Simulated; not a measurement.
**U-r2SCAN/cc-pVTZ run of AlBr2 (SMILES [Br][Al][Br])**

What is the vertical ionisation energy of AlBr2 at U-r2SCAN/cc-pVTZ? 

The calculation is run with an electronic-structure code.

14 further runs of the same task are left out: 14 set aside as unsound or not needed. Runs told in other sessions of the task aren't counted.

### Step 1. The structure to begin with

AlBr2: 3 atoms, total charge 0, spin state doublet. SMILES: `[Br][Al][Br]`. Geometry: relaxed at PBE0-D4/def2-TZVP.

Bond lengths: Br1–Al2 2.266 Å, Al2–Br3 2.266 Å. Angles: Br1–Al2–Br3 119.1°.

### Step 2. The energy at U-r2SCAN/cc-pVTZ

Input file input.yaml:

```yaml
crystal:
  periodic: [false, false, false]
  atoms:
    - {symbol: Br, position_ang: [0.607000, 1.799800, 0.519400]}
    - {symbol: Al, position_ang: [0.569000, -0.451900, 0.265200]}
    - {symbol: Br, position_ang: [-1.186900, -1.412700, -0.797800]}
basis:
  gaussian:
    orbitals: cc-pVTZ
magnetization:
  spin_polarized: true
  initial_magnetization: 1
hamiltonian:
  xc: {name: r2SCAN}
accuracy: high
output:
  orbitals: {seedname: orbitals}
```

On the command line:

```sh
$ dft run input.yaml --threads 1 --pin off --max-ram 2610MiB --events-out events.jsonl --progress --plain --runs-dir runs
```

What it wrote:

```text
Warning: RAYON_NUM_THREADS=1 ignored (pool sized by the plan → 1); use --threads N
Functional definition: r2SCAN
  name "r2SCAN"
  parameter k0 = 0.174
  parameter k1 = 0.065
  parameter a1 = 4.9479
  exchange = r2scan_x(k0 = k0, k1 = k1, a1 = a1)
  correlation = r2scan_c
1722 factors; integrals over basis functions are off by at most 3.9e-9 eV
mean field evaluation 1: about -146692.8548 eV, gradient 9.9e0 eV
mean field evaluation 2: about -146692.7307 eV, gradient 1.2e1 eV
mean field evaluation 4: about -146693.5492 eV, gradient 9.3e-1 eV
mean field evaluation 8: about -146693.5491 eV, gradient 2.1e-2 eV
mean field evaluation 16: about -146693.5491 eV, gradient 5.4e-6 eV
mean field -146693.54914035 eV, -5390.8884984490 hartree, gradient 9.8e-8 eV, S^2 0.753620; 0 other end points of the search recorded, 0 dependent functions left out
reference -146693.54914417 eV, -5390.8884985896 hartree; 42, 41 occupied and 78, 79 virtual orbitals, 1722 factors
Total energy: -146693.54914417 eV, -5390.8884985896 hartree
```

Run time: 50 s. Hardware: 1 thread of Arm Neoverse V2, shared host; peak memory 0.47 GiB.

### Step 3. The singlet cation, same level

Input file input.yaml:

```yaml
crystal:
  periodic: [false, false, false]
  atoms:
    - symbol: Br
      position_ang: [0.607000, 1.799800, 0.519400]
    - symbol: Al
      position_ang: [0.569000, -0.451900, 0.265200]
    - symbol: Br
      position_ang: [-1.186900, -1.412700, -0.797800]
basis:
  gaussian: {orbitals: cc-pVTZ}
total_charge: 1
hamiltonian: {xc: r2scan}
accuracy: high
output: {orbitals: {seedname: orbitals}}
```

On the command line:

```sh
$ dft run input.yaml --threads 1 --pin off --max-ram 2610MiB --events-out events.jsonl --progress --plain --runs-dir runs
```

What it wrote:

```text
Warning: RAYON_NUM_THREADS=1 ignored (pool sized by the plan → 1); use --threads N
[... 7 set-up lines as earlier in the session ...]
1722 factors; integrals over basis functions are off by at most 3.9e-9 eV
mean field evaluation 1: about -146681.1943 eV, gradient 3.3e1 eV
mean field evaluation 2: about -146665.9447 eV, gradient 7.8e1 eV
mean field evaluation 4: about -146684.8493 eV, gradient 5.5e0 eV
mean field evaluation 8: about -146684.9349 eV, gradient 7.6e-2 eV
mean field evaluation 16: about -146684.9349 eV, gradient 1.3e-5 eV
mean field -146684.93488747 eV, -5390.5719304947 hartree, gradient 5.6e-8 eV, S^2 0.000000; 0 other end points of the search recorded, 0 dependent functions left out
reference -146684.93488810 eV, -5390.5719305178 hartree; 41, 41 occupied and 79, 79 virtual orbitals, 1722 factors
Total energy: -146684.93488810 eV, -5390.5719305178 hartree
```

Run time: 25 s. Hardware: 1 thread of Arm Neoverse V2, shared host; peak memory 0.33 GiB.

### Step 4. What came out

Level: U-r2SCAN/cc-pVTZ.

| quantity | value |
| --- | --- |
| doublet AlBr2: total energy | -5390.88850 Eh |
| doublet AlBr2: HOMO energy (highest over α and β) | -5.87 eV |
| doublet AlBr2: LUMO energy (lowest over α and β) | -3.68 eV |
| doublet AlBr2: ⟨S²⟩ | 0.754 |
| singlet cation: total energy | -5390.57193 Eh |
| singlet cation: HOMO energy | -13.10 eV |
| singlet cation: LUMO energy | -10.95 eV |
| singlet cation: HOMO–LUMO gap | 2.14 eV |
| vertical ionisation energy (to the singlet cation) | 8.614 eV |

What this shows: Removing an electron at fixed nuclei costs 8.61 eV (831 kJ/mol). Only the singlet of the ionised species was computed; a triplet could lie lower.
